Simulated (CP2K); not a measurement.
# C2H4FSi (SMILES C=C[SiH]F) at PM6

Aim: the energy change on altering one bond length of C2H4FSi at PM6, from 2 runs. 

The calculation is run with CP2K 2026.2.

1 further run of the same task is left out (set aside as unsound or not needed).

## (1) The system as given

The species is C2H4FSi (8 atoms), meant as a doublet with charge 0. SMILES: `C=C[SiH]F`. Geometry: relaxed at GFN2-xTB.

Bond lengths: C1–C2 1.338 Å, C2–Si3 1.840 Å, Si3–F4 1.627 Å, C1–H5 1.077 Å, C1–H6 1.077 Å, C2–H7 1.086 Å, Si3–H8 1.444 Å. Angles: C1–C2–Si3 125.8°, C2–Si3–F4 110.1°, C1–C2–H7 117.9°, Si3–C2–H7 115.9°, C2–C1–H5 121.9°, C2–C1–H6 122.1°, C2–Si3–H8 125.1°, F4–Si3–H8 104.5°, H5–C1–H6 116.0°.

## (2) A single-point energy at PM6

File calc.inp:

```
&GLOBAL
  PROJECT calc
  RUN_TYPE ENERGY
  PRINT_LEVEL MEDIUM
&END GLOBAL

&FORCE_EVAL
  METHOD QUICKSTEP
  &DFT
    MULTIPLICITY 2
    UKS T
    &QS
      METHOD PM6
      EPS_DEFAULT 1.0E-10
      &SE
        &COULOMB
          CUTOFF [angstrom] 50
          RC_RANGE [angstrom] 0
        &END COULOMB
        &EXCHANGE
          CUTOFF [angstrom] 50
          RC_RANGE [angstrom] 0
        &END EXCHANGE
      &END SE
    &END QS
    # cluster boundary conditions
    &POISSON
      PERIODIC NONE
      POISSON_SOLVER ANALYTIC
    &END POISSON
    &SCF
      SCF_GUESS ATOMIC
      EPS_SCF 1.0E-07
      MAX_SCF 50
      &OT
        MINIMIZER DIIS
        PRECONDITIONER FULL_SINGLE_INVERSE
      &END OT
      &OUTER_SCF
        EPS_SCF 1.0E-07
        MAX_SCF 5
      &END OUTER_SCF
    &END SCF
    &PRINT
      &MOMENTS
        PERIODIC F
        REFERENCE COM
        MAX_MOMENT 1
      &END MOMENTS
      &MO_CUBES
        NLUMO 3
        NHOMO -1
        WRITE_CUBE F
      &END MO_CUBES
      &HIRSHFELD OFF
      &END HIRSHFELD
    &END PRINT
  &END DFT
  &SUBSYS
    &CELL
      ABC 15.8 14.2 16.1
      PERIODIC NONE
    &END CELL
    &COORD
      C     -0.655710     0.663390     1.080790
      C     -0.535320     0.111000    -0.132390
      Si     0.848010    -0.964870    -0.693370
      F      0.887030    -1.023280    -2.319010
      H     -1.529000     1.225080     1.366270
      H      0.126050     0.597940     1.819230
      H     -1.371270     0.203870    -0.818630
      H      2.230230    -0.813120    -0.302900
    &END COORD
    &TOPOLOGY
      &CENTER_COORDINATES
      &END CENTER_COORDINATES
    &END TOPOLOGY
  &END SUBSYS
&END FORCE_EVAL
```

On the command line:

```sh
$ OMP_NUM_THREADS=1 cp2k.psmp calc.inp > calc.out
```

The program printed:

```text
CP2K| version string:                                       CP2K version 2026.2
[...]
 GLOBAL| Method name                                                        CP2K
[...]
 GLOBAL| Run type                                                         ENERGY
[...]
                             - Atoms:                                          8
[...]
                             - Spherical basis functions:                     25
[...]
 Number of electrons:                                                         12
[...]
     1 OT DIIS     0.80E-01    0.0     0.18609391       -27.1780159169 -2.72E+01
[...]
    10 OT DIIS     0.80E-01    0.0     0.00000007       -30.9733959586 -6.21E-12
  *** SCF run converged in    10 steps ***
  Core-core repulsion energy [eV]:                           1145.53385479403369
  Core Hamiltonian energy [eV]:                             -1387.56994764916112
  Two-electron integral energy [eV]:                        -1201.58574783144604
  Electronic energy [eV]:                                   -1988.36282156488414
  Total energy [eV]:                                         -842.82896677085057
  Atomic reference energy [eV]:                               841.35463414325659
  Heat of formation [kcal/mol]:                               -33.99892077248759
[...]
 SE_DIPOLE| Moment [Debye]          0.30764443      -1.12344439      -2.36923988
 SE_DIPOLE| Derivative [a.u.]       0.00000000       0.00000000       0.00000000
 *** WARNING in qs_scf_post_se.F:140 :: Printing of MO cube files not ***
 *** implemented for Semi-Empirical method.                           ***
 ENERGY| Total FORCE_EVAL ( QS ) energy [hartree]            -30.973395958610162
[...]
```

It took 1.9 s on 1 thread of Arm Neoverse V1, shared host.

## (3) The distorted shape

File qs.inp:

```
&GLOBAL
  PROJECT_NAME qs
  RUN_TYPE ENERGY
  PRINT_LEVEL MEDIUM
&END GLOBAL

&FORCE_EVAL
  METHOD Quickstep
  &DFT
    CHARGE 0
    MULTIPLICITY 2
    UKS T
    &QS
      METHOD PM6
      EPS_DEFAULT 1.0E-10
      &SE
        &COULOMB
          CUTOFF [angstrom] 50
          RC_RANGE [angstrom] 0
        &END COULOMB
        &EXCHANGE
          CUTOFF [angstrom] 50
          RC_RANGE [angstrom] 0
        &END EXCHANGE
      &END SE
    &END QS
    &POISSON
      PERIODIC NONE
      POISSON_SOLVER ANALYTIC
    &END POISSON
    &SCF
      SCF_GUESS ATOMIC
      EPS_SCF 1.0E-07
      MAX_SCF 50
      &OT ON
        MINIMIZER DIIS
        PRECONDITIONER FULL_SINGLE_INVERSE
      &END OT
      &OUTER_SCF
        EPS_SCF 1.0E-07
        MAX_SCF 5
      &END OUTER_SCF
    &END SCF
    &PRINT
      &MOMENTS
        PERIODIC F
        REFERENCE COM
        MAX_MOMENT 1
      &END MOMENTS
      &MO_CUBES
        NLUMO 3
        NHOMO -1
        WRITE_CUBE F
      &END MO_CUBES
      &HIRSHFELD OFF
      &END HIRSHFELD
    &END PRINT
  &END DFT
  &SUBSYS
    &CELL
      ABC [angstrom] 15.8 14.6 16.9
      PERIODIC NONE
    &END CELL
    &COORD
      C     -0.727943     0.994819     1.808688
      C     -0.535320     0.111000    -0.132390
      Si     0.848010    -0.964870    -0.693370
      F      0.887030    -1.023280    -2.319010
      H     -1.601233     1.556509     2.094168
      H      0.053817     0.929369     2.547128
      H     -1.371270     0.203870    -0.818630
      H      2.230230    -0.813120    -0.302900
    &END COORD
    &TOPOLOGY
      &CENTER_COORDINATES
      &END CENTER_COORDINATES
    &END TOPOLOGY
  &END SUBSYS
&END FORCE_EVAL
```

On the command line:

```sh
$ OMP_NUM_THREADS=1 cp2k.psmp qs.inp > qs.out
```

The program printed:

```text
CP2K| version string:                                       CP2K version 2026.2
[...]
 GLOBAL| Method name                                                        CP2K
[...]
 GLOBAL| Run type                                                         ENERGY
[...]
                             - Atoms:                                          8
[...]
                             - Spherical basis functions:                     25
[...]
 Number of electrons:                                                         12
[...]
     1 OT DIIS     0.80E-01    0.0     0.18137660       -27.3677552731 -2.74E+01
[...]
     4 OT DIIS     0.80E-01    0.0     0.00000009       -30.7865097233 -1.03E-11
  *** SCF run converged in     4 steps ***
  Core-core repulsion energy [eV]:                           1043.72153967401005
  Core Hamiltonian energy [eV]:                             -1375.34691814349435
  Two-electron integral energy [eV]:                        -1012.23631043000739
  Electronic energy [eV]:                                   -1881.46507335849810
  Total energy [eV]:                                         -837.74353368448806
  Atomic reference energy [eV]:                               841.35463414325659
  Heat of formation [kcal/mol]:                                83.27396145300600
[...]
 SE_DIPOLE| Moment [Debye]         -0.02750539      -0.40441517      -1.85020733
 SE_DIPOLE| Derivative [a.u.]       0.00000000       0.00000000       0.00000000
 *** WARNING in qs_scf_post_se.F:140 :: Printing of MO cube files not ***
 *** implemented for Semi-Empirical method.                           ***
 ENERGY| Total FORCE_EVAL ( QS ) energy [hartree]            -30.786509723306210
[...]
```

Run time: 1.9 s. Hardware: 1 thread of Arm Neoverse V1, shared host.

## (4) Results

Level: PM6.

| quantity | value |
| --- | --- |
| first shape: total energy | -30.97340 Eh |
| first shape: dipole moment | 2.64 D |
| first shape: heat of formation | -34.0 kcal/mol |
| distorted shape: total energy | -30.78651 Eh |
| distorted shape: dipole moment | 1.89 D |
| distorted shape: heat of formation | 83.3 kcal/mol |
| energy change with the C1–C2 bond stretched from 1.338 to 2.142 Å | 5.085 eV |

**Reading.** With the C1–C2 bond stretched from 1.338 to 2.142 Å the energy rises by 5.09 eV (491 kJ/mol). The first shape isn't relaxed at this level, so the change isn't measured from a minimum.
